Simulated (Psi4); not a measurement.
# CH7GaSi (SMILES [CH3][GaH][SiH3]) at MP3/6-31G(d) (spherical functions)

Aim: the vertical singlet–triplet gap of CH7GaSi at MP3/6-31G* (spherical functions), from 2 runs. 

Program for the calculation: Psi4 1.11.

4 further runs of the same task are left out: 4 set aside as unsound or not needed.

## (1) Starting point

CH7GaSi has 10 atoms, charge 0, and is taken as a singlet. SMILES: `[CH3][GaH][SiH3]`. Geometry: relaxed at PBE0-D4/def2-TZVP.

Bond lengths: C1–Ga2 1.971 Å, Ga2–Si3 2.419 Å, C1–H4 1.090 Å, C1–H5 1.094 Å, C1–H6 1.093 Å, Ga2–H7 1.578 Å, Si3–H8 1.492 Å, Si3–H9 1.489 Å, Si3–H10 1.492 Å. Some angles: C1–Ga2–Si3 120.8°, C1–Ga2–H7 118.1°, Si3–Ga2–H7 121.0°, Ga2–C1–H4 113.1°, Ga2–C1–H5 109.2°, Ga2–C1–H6 110.1°, Ga2–Si3–H8 110.2°, Ga2–Si3–H9 114.2°, Ga2–Si3–H10 110.2°, H4–C1–H5 108.5°.

## (2) The energy at MP3/6-31G(d) (spherical functions)

ch7gasi_ase.py

```python
import numpy as np
from ase.calculators.psi4 import Psi4
from ase import Atoms

atoms = Atoms(['C', 'Ga', 'Si', 'H', 'H', 'H', 'H', 'H', 'H', 'H'], positions=[
    [-1.123300, 1.394100, -0.619200],
    [0.561500, 0.659300, 0.093300],
    [0.786700, -1.705300, 0.550700],
    [-1.924300, 0.656600, -0.670400],
    [-0.947000, 1.785400, -1.626000],
    [-1.454200, 2.236500, -0.005700],
    [1.759600, 1.654600, 0.346000],
    [0.531000, -2.496200, -0.688800],
    [2.125000, -2.100900, 1.069700],
    [-0.231700, -2.135100, 1.553300],
])
calc = Psi4(atoms=atoms, method='mp3', basis='6-31G*', memory='2200MB', num_threads=1, charge=0, multiplicity=1, label='ch7gasi')
calc.psi4.set_options({'puream': True, 'e_convergence': 1e-09, 'd_convergence': 1e-08, 'scf_type': 'pk', 'num_frozen_docc': 15, 'mp_type': 'conv'})
atoms.calc = calc

print(f'energy: {atoms.get_potential_energy():.6f} eV')
```

Run with:

```sh
$ python ch7gasi_ase.py
```

ch7gasi.dat:

```text
[...]
  Running in c1 symmetry.
[...]
  Nuclear repulsion =  238.583028564977326
[...]
  Multiplicity = 1
[...]
  Nalpha       = 29
  Nbeta        = 29
[...]
    Number of basis functions: 78
[...]
   @RHF iter   1: -2252.23719642846982   -3.30770e+00   3.32569e-02 ADIIS/DIIS
[...]
   @RHF iter  11: -2253.80167849974532   -1.31877e-11   7.22427e-09 DIIS
[...]
    Orbital Energies [Eh]
    ---------------------
    Doubly Occupied:
       1A   -378.828015     2A    -68.742939     3A    -48.206386
       4A    -42.537921     5A    -42.534957     6A    -42.534407
       7A    -11.201342     8A     -6.414166     9A     -6.108296
      10A     -4.509379    11A     -4.502351    12A     -4.501405
      13A     -4.213574    14A     -4.213431    15A     -4.213050
      16A     -1.198307    17A     -1.193956    18A     -1.193523
      19A     -1.189227    20A     -1.187498    21A     -0.921544
      22A     -0.710614    23A     -0.558556    24A     -0.545200
      25A     -0.543668    26A     -0.474259    27A     -0.473088
      28A     -0.404452    29A     -0.358606
[...]
  @RHF Final Energy: -2253.80167849974532
   => Energetics <=
    Nuclear Repulsion Energy =            238.5830285649773259
    One-Electron Energy =               -3616.3411761700290299
    Two-Electron Energy =                1123.9564691053067236
    Total Energy =                      -2253.8016784997453215
[...]
 Multipole Moments:
 ------------------------------------------------------------------------------------
     Multipole            Electronic (a.u.)      Nuclear  (a.u.)        Total (a.u.)
 ------------------------------------------------------------------------------------
 L = 1.  Multiply by 2.5417464519 to convert [e a0] to [Debye]
 Dipole X            :          3.6198035           -3.8062860           -0.1864825
 Dipole Y            :          4.9970108           -4.7304904            0.2665203
 Dipole Z            :          0.5162477           -0.6240616           -0.1078139
 Magnitude           :                                                    0.3426845
[...]
	SCS-MP2 Total Energy (a.u.)        : -2254.23864883183660
	SOS-MP2 Total Energy (a.u.)        : -2254.23222677960302
[...]
	SOS-PI-MP2 Total Energy (a.u.)     : -2254.26534587805372
[...]
	MP2 Total Energy (a.u.)            : -2254.25149293630420
[...]
	SCS-MP3 Total Energy (a.u.)        : -2254.24068675073295
[...]
	MP3 Total Energy (a.u.)            : -2254.25964461188914
[...]
```

On the terminal:

```text
energy: -61341.529389 eV
```

It took 5.1 s on 1 thread of Intel Xeon 6975P-C (Granite Rapids), shared host; peak memory 0.43 GiB.

## (3) The triplet, same level

ch7gasi.inp

```
memory 2.2 GB

molecule molecule1 {
  0 3
  C     -1.123300     1.394100    -0.619200
  Ga     0.561500     0.659300     0.093300
  Si     0.786700    -1.705300     0.550700
  H     -1.924300     0.656600    -0.670400
  H     -0.947000     1.785400    -1.626000
  H     -1.454200     2.236500    -0.005700
  H      1.759600     1.654600     0.346000
  H      0.531000    -2.496200    -0.688800
  H      2.125000    -2.100900     1.069700
  H     -0.231700    -2.135100     1.553300
  units angstrom
  symmetry c1
}

set {
  basis           6-31G*
  reference       uhf
  puream          true
  e_convergence   1e-09
  d_convergence   1e-08
  scf_type        pk
  num_frozen_docc 15
  maxiter         100
  mp_type         conv
}

E, wfn = energy("mp3", return_wfn=True)
```

Run with:

```sh
$ psi4 ch7gasi.inp ch7gasi.out -n 1
```

ch7gasi.out:

```text
[...]
  Running in c1 symmetry.
[...]
  Nuclear repulsion =  238.583028564977326
[...]
  Multiplicity = 3
[...]
  Nalpha       = 30
  Nbeta        = 28
[...]
    Number of basis functions: 78
[...]
   @UHF iter   1: -2251.68308044500327   -2.75359e+00   3.40182e-02 DIIS/ADIIS
[...]
   @UHF iter  25: -2253.66268396506712   -4.54747e-13   6.75389e-09 DIIS
[...]
   @S^2 Observed:                2.007617892E+00
[...]
    Orbital Energies [Eh]
    ---------------------
    Alpha Occupied:
       1A   -378.820050     2A    -68.826141     3A    -48.198226
       4A    -42.529436     5A    -42.528772     6A    -42.526170
       7A    -11.209875     8A     -6.407296     9A     -6.188068
      10A     -4.502232    11A     -4.498535    12A     -4.493138
      13A     -4.299518    14A     -4.290809    15A     -4.290374
      16A     -1.191026    17A     -1.187537    18A     -1.186603
      19A     -1.181114    20A     -1.179277    21A     -0.924260
      22A     -0.785620    23A     -0.594809    24A     -0.552370
      25A     -0.546700    26A     -0.527453    27A     -0.525872
      28A     -0.431550    29A     -0.402915    30A     -0.206225
    Alpha Virtual:
[...]
  @UHF Final Energy: -2253.66268396506712
   => Energetics <=
    Nuclear Repulsion Energy =            238.5830285649773259
    One-Electron Energy =               -3615.3646164156798477
    Two-Electron Energy =                1123.1189038856357456
    Total Energy =                      -2253.6626839650671172
  UHF NO Occupations:
  HONO-2 :   28  A 1.9980429
  HONO-1 :   29  A 1.0000000
[...]
 Multipole Moments:
 ------------------------------------------------------------------------------------
     Multipole            Electronic (a.u.)      Nuclear  (a.u.)        Total (a.u.)
 ------------------------------------------------------------------------------------
 L = 1.  Multiply by 2.5417464519 to convert [e a0] to [Debye]
 Dipole X            :          3.6045554           -3.8062860           -0.2017306
 Dipole Y            :          3.7987017           -4.7304904           -0.9317887
 Dipole Z            :          0.6887254           -0.6240616            0.0646638
 Magnitude           :                                                    0.9555663
[...]
	SCS-MP2 Total Energy (a.u.)        : -2254.09280878184927
	SOS-MP2 Total Energy (a.u.)        : -2254.08496115882735
[...]
	SOS-PI-MP2 Total Energy (a.u.)     : -2254.11744401988562
[...]
	MP2 Total Energy (a.u.)            : -2254.10850402789401
[...]
	SCS-MP3 Total Energy (a.u.)        : -2254.09470440442465
[...]
	MP3 Total Energy (a.u.)            : -2254.11608651819597
[...]
```

It took 8.4 s on 1 thread of Intel Xeon 6975P-C (Granite Rapids), shared host; peak memory 0.44 GiB.

## (4) Outcome

At MP3/6-31G* (spherical functions), 15 core orbitals frozen:

```
                                                           quantity           value
                                              singlet: total energy  -2254.25964 Eh
                       singlet: HOMO energy (Hartree–Fock orbitals)        -9.76 eV
                       singlet: LUMO energy (Hartree–Fock orbitals)         1.03 eV
                     singlet: HOMO–LUMO gap (Hartree–Fock orbitals)        10.79 eV
              singlet: correlation energy (15 core orbitals frozen)      -458.0 mEh
                                              triplet: total energy  -2254.11609 Eh
triplet: HOMO energy (Hartree–Fock orbitals) (highest over α and β)        -5.61 eV
 triplet: LUMO energy (Hartree–Fock orbitals) (lowest over α and β)        -1.93 eV
              triplet: correlation energy (15 core orbitals frozen)      -453.4 mEh
                         triplet: ⟨S²⟩ of the reference determinant           2.008
                   vertical energy of the triplet above the singlet        3.906 eV
```

**Reading.** At this shape the triplet lies 3.91 eV (377 kJ/mol) above the singlet.
